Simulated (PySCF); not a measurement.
# InH2 (SMILES [InH2]): levels of theory compared

Aim: a comparison of 5 runs (UB3LYP/ccECP-cc-pVDZ, UM06-2X/ccECP-cc-pVDZ, UPBE0/ccECP-cc-pVDZ, NEVPT2(3,3)/ccECP-cc-pVDZ, NEVPT2(5,6)/ccECP-cc-pVDZ) of InH2. Input form: a Python script.

The results are computed with PySCF 2.14.0.

4 further runs of the same task are left out: 4 set aside as unsound or not needed.

## 1. Starting point

InH2 has 3 atoms, charge 0, and is taken as a doublet. As SMILES, `[InH2]`. The shape is that of a PBE0-D4/def2-TZVP optimisation.

Bond lengths: In1–H2 1.758 Å, In1–H3 1.758 Å. Angles: H2–In1–H3 120.6°.

## 2. A single-point energy at UB3LYP/ccECP-cc-pVDZ (core potential) (run 1)

Input file geometry.xyz:

```xyz
3

In     0.384600    -0.425400     0.149800
H      0.691300     1.265400     0.521600
H     -1.086900    -0.904800    -0.684700
```

Input file calc.py:

```python
from pyscf import gto, dft

molecule = gto.M(
    atom='geometry.xyz',
    ecp={'In': 'ccecp', 'H': 'ccecp'},
    basis='ccecp-cc-pvdz',
    verbose=4,
    spin=1,
    max_memory=1860,
)

mf = dft.UKS(molecule)
mf.xc = 'b3lyp'
mf.conv_tol = 1e-10
mf.grids.level = 5
mf.kernel()
if not mf.converged:
    mf = mf.newton().run(mf.mo_coeff, mf.mo_occ)

energy = mf.e_tot
print('E(%s) = %.9f' % ('B3LYP', energy))
```

Started as:

```bash
$ OMP_NUM_THREADS=1 python calc.py
```

Output:

```text
PySCF version 2.14.0

[... 52 lines left out ...]
WARN: HOMO -0.158521077076787 >= LUMO -0.158521077076786
[... 34 lines left out ...]
converged SCF energy = -3.08155637009577  <S^2> = 0.7521259  2S+1 = 2.0021248
E(B3LYP) = -3.081556370
```

Run time: 2.7 s. Hardware: 1 thread of Arm Neoverse V1, shared host; peak memory 0.19 GiB.

## 3. The energy at UM06-2X/ccECP-cc-pVDZ (core potential) (run 2)

Input file calc.py:

```python
# [InH2]
from pyscf import gto, dft

mol = gto.M(
    atom='In 0.384600 -0.425400 0.149800; H 0.691300 1.265400 0.521600; H -1.086900 -0.904800 -0.684700',
    ecp='ccecp',
    max_memory=1860,
    spin=1,
    basis='ccecp-cc-pvdz',
    verbose=3,
)

mf = dft.UKS(mol)
mf.xc = 'm06-2x'
mf.grids.level = 5
mf.conv_tol = 1e-10
mf.kernel()
if not mf.converged:
    mf = mf.newton().run(mf.mo_coeff, mf.mo_occ)

etot = mf.e_tot
print(f'total energy: {etot:.8f} hartree')
```

Started as:

```bash
$ OMP_NUM_THREADS=1 python calc.py
```

Output:

```text
converged SCF energy = -3.04451337686212  <S^2> = 0.75272395  2S+1 = 2.0027221
total energy: -3.04451338 hartree
```

It took 3.9 s on 1 thread of Arm Neoverse V1, shared host; peak memory 0.21 GiB.

Run 3 isn't shown in full; the table further down has it.

## 4. The energy at NEVPT2(3,3)/ccECP-cc-pVDZ (core potential) (run 4)

Input file run.py:

```python
import numpy
from pyscf import gto, scf, mp, mcscf, mrpt

system = gto.M(
    atom='''
In       0.384600      -0.425400       0.149800
H        0.691300       1.265400       0.521600
H       -1.086900      -0.904800      -0.684700
''',
    basis='ccecp-cc-pvdz',
    max_memory=1860,
    verbose=3,
    spin=1,
    ecp='ccecp',
)

hf = system.ROHF()
hf.conv_tol = 1e-10
hf.kernel()
if not hf.converged:
    hf = hf.newton().run(hf.mo_coeff, hf.mo_occ)

pt = mp.MP2(scf.addons.convert_to_uhf(hf)).run()
noons, natorbs = mcscf.addons.make_natural_orbitals(pt)
print('natural occupations', numpy.round(noons[:40], 4))
cas = mcscf.CASSCF(hf, 3, 3)
cas.fix_spin_(ss=0.75)
cas.natorb = True
cas.kernel(natorbs)
e_pt2 = mrpt.NEVPT(cas).kernel()
energy = cas.e_tot + e_pt2
print('Final energy', energy)
```

Started as:

```bash
$ OMP_NUM_THREADS=1 python run.py
```

Output:

```text
converged SCF energy = -2.95352132799443
E(UMP2) = -3.00643839884411  E_corr = -0.0529170708496766
E(SCS-UMP2) = -3.01408851064669  E_corr = -0.0605671826522531
natural occupations [1.9789e+00 1.9723e+00 9.9670e-01 1.4500e-02 1.0300e-02 6.6000e-03
 3.6000e-03 3.5000e-03 3.0000e-03 2.2000e-03 2.2000e-03 1.9000e-03
 9.0000e-04 8.0000e-04 5.0000e-04 5.0000e-04 5.0000e-04 5.0000e-04
 3.0000e-04 2.0000e-04 1.0000e-04 1.0000e-04 0.0000e+00]
CASSCF energy = -2.96282229024907
CASCI E = -2.96282229024907  E(CI) = -1.91637097789799  S^2 = 0.7500000
Sr    (-1)',   E = -0.00288386675828
Si    (+1)',   E = -0.00041765538151
Sijrs (0)  ,   E = -0.00618575107412
Sijr  (+1) ,   E = -0.00070180876651
Srsi  (-1) ,   E = -0.01423326281042
Srs   (-2) ,   E = -0.00943057560299
Sij   (+2) ,   E = -0.00108622123740
Sir   (0)' ,   E = -0.01426910832281
Nevpt2 Energy = -0.049208249954040
Final energy -3.012030540203106
```

It took 1.7 s on 1 thread of Arm Neoverse V1, shared host; peak memory 0.12 GiB.

## 5. A single-point energy at NEVPT2(5,6)/ccECP-cc-pVDZ (core potential) (run 5)

Input file input.py:

```python
# [InH2]
import numpy
from pyscf import gto, scf, mp, mcscf, mrpt

molecule = gto.M(
    atom=[
    ('In', (0.384600, -0.425400, 0.149800)),
    ('H', (0.691300, 1.265400, 0.521600)),
    ('H', (-1.086900, -0.904800, -0.684700)),
],
    spin=1,
    charge=0,
    verbose=4,
    max_memory=1860,
    basis='ccecp-cc-pvdz',
    ecp='ccecp',
)

mf = molecule.ROHF()
mf.conv_tol = 1e-10
mf.kernel()
if not mf.converged:
    mf = mf.newton().run(mf.mo_coeff, mf.mo_occ)

pt = mp.MP2(scf.addons.convert_to_uhf(mf)).run()
noons, natorbs = mcscf.addons.make_natural_orbitals(pt)
print('natural occupations', numpy.round(noons[:40], 4))
cas = mcscf.CASSCF(mf, 6, 5)
cas.fix_spin_(ss=0.75)
cas.natorb = True
cas.kernel(natorbs)
e_pt2 = mrpt.NEVPT(cas).kernel()
e_tot = cas.e_tot + e_pt2
print('Final energy', e_tot)
```

Started as:

```bash
$ OMP_NUM_THREADS=1 python input.py
```

Output:

```text
PySCF version 2.14.0

[... 53 lines left out ...]
converged SCF energy = -2.95352132799443
[... 55 lines left out ...]
1-step CASSCF converged in   3 macro ( 28 JK   7 micro) steps
[... 45 lines left out ...]
CASSCF energy = -2.99125713022983
[... 57 lines left out ...]
Nevpt2 Energy = -0.024681440191987
Final energy -3.0159385704218225
```

Run time: 2 s. Hardware: 1 thread of Arm Neoverse V1, shared host; peak memory 0.12 GiB.

## 6. All runs side by side

| run | level | integration grid | active selection | energy (Eh) | dipole moment (D) of the reference | HOMO energy (eV) | LUMO energy (eV) | wall time |
| --- | --- | --- | --- | --- | --- | --- | --- | --- |
| 1 | UB3LYP/ccECP-cc-pVDZ (core potential) | 5 | – | -3.081556 | 0.24 | -5.14 | -2.61 | 2.7 s |
| 2 | UM06-2X/ccECP-cc-pVDZ (core potential) | 5 | – | -3.044513 | 0.22 | -5.87 | -2.43 | 3.9 s |
| 3 | UPBE0/ccECP-cc-pVDZ (core potential) | 5 | – | -3.067573 | 0.27 | -5.36 | -2.27 | 2.6 s |
| 4 | NEVPT2(3,3)/ccECP-cc-pVDZ (core potential) | – | mp2 natural orbitals | -3.012031 | 0.07 | – | – | 1.7 s |
| 5 | NEVPT2(5,6)/ccECP-cc-pVDZ (core potential) | – | mp2 natural orbitals | -3.015939 | 0.07 | – | – | 2 s |

## 7. Results

```
                                   quantity        value
                        run 5: total energy  -3.01594 Eh
run 5: dipole moment (Hartree–Fock density)       0.07 D
```

**Reading.** Over runs 1, 2, 3 the dipole moment (its size) runs from 0.22 D (UM06-2X/ccECP-cc-pVDZ) to 0.27 D (UPBE0/ccECP-cc-pVDZ). Totals of different functionals can't be ranked against each other. All runs together took 13 s, the longest 3.9 s.
